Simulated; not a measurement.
CH₄OSi, SMILES C1O[SiH2]1: the interaction energy of a dimer with the counterpoise correction, run with the Python package of the program (0.2.0).

The script, `dimer.py`:
```python
# -*- coding: utf-8 -*-
import dft as az

FIRST = [
    ("C", (-0.5555, -0.415, -0.6586)),
    ("O", (-0.0108, -1.0855, 0.4067)),
    ("Si", (0.4678, 0.4838, 0.5275)),
    ("H", (-1.5818, -0.123, -0.6112)),
    ("H", (-0.202, -0.5216, -1.6808)),
    ("H", (-0.0993, 1.1068, 1.7522)),
    ("H", (1.9818, 0.5545, 0.264)),
]
SECOND = [
    ("C", (-4.5304, 0.261, -3.6115)),
    ("O", (-3.7768, 1.393, -3.79)),
    ("Si", (-3.1957, 0.6316, -2.4525)),
    ("H", (-4.319, -0.5966, -4.212)),
    ("H", (-5.5556, 0.2717, -3.2509)),
    ("H", (-1.7989, 0.1765, -2.6798)),
    ("H", (-3.5303, 1.4875, -1.2189)),
]

def energy(atoms, ghosts=()):
    molecule = az.Crystal.molecule()
    for symbol, xyz in atoms:
        molecule = molecule.atom(symbol, xyz)
    calc = (
        molecule.calculation()
        .basis(gaussian="def2-SVPD")
        .functional("pbe0")
    )
    deck = calc.input()
    if ghosts:
        deck = deck.set(az.key.basis.gaussian.ghost_atoms, [{"symbol": s, "position_ang": list(xyz)} for s, xyz in ghosts])
    return az.Session.from_dict(deck).plan().execute().report["free_energy_ev"]

both = energy(FIRST + SECOND)
alone = energy(FIRST) + energy(SECOND)
ghosted = energy(FIRST, SECOND) + energy(SECOND, FIRST)
print(f"dimer {both:.6f} eV")
print(f"interaction, uncorrected   {23.060548 * (both - alone):8.3f} kcal/mol")
print(f"interaction, counterpoise  {23.060548 * (both - ghosted):8.3f} kcal/mol")
print(f"basis-set superposition    {23.060548 * (alone - ghosted):8.3f} kcal/mol")
```

How large is the interaction at this pose, and how much of it is basis-set superposition?

Uncorrected it is 2.800 kcal/mol, with the counterpoise correction 3.754 kcal/mol; the difference, 0.95 kcal/mol, is the superposition error. In this basis both values are repulsive.

What the script printed:

```console
$ python dimer.py
dimer -22027.847829 eV
interaction, uncorrected      2.800 kcal/mol
interaction, counterpoise     3.754 kcal/mol
basis-set superposition       0.954 kcal/mol
```

What to keep in mind:
- Total energies depend on the basis set; only differences at equal settings carry meaning.
- The dimer is a generated trial pose of unrelaxed monomers, not a minimum, so the figure is no binding energy, and the basis set is small.
- This level lacks the dispersion part of the attraction (electrostatics and induction are there), which can decide the sign where the interaction is weak.
- Hardware and time: 30 s on 1 thread of Arm Neoverse V2 (shared host), peak memory 0.48 GiB.

(A comment or docstring line of the script was reworded after the run, the code is as it ran; lines on the test bed's own set-up are left out of the output.)
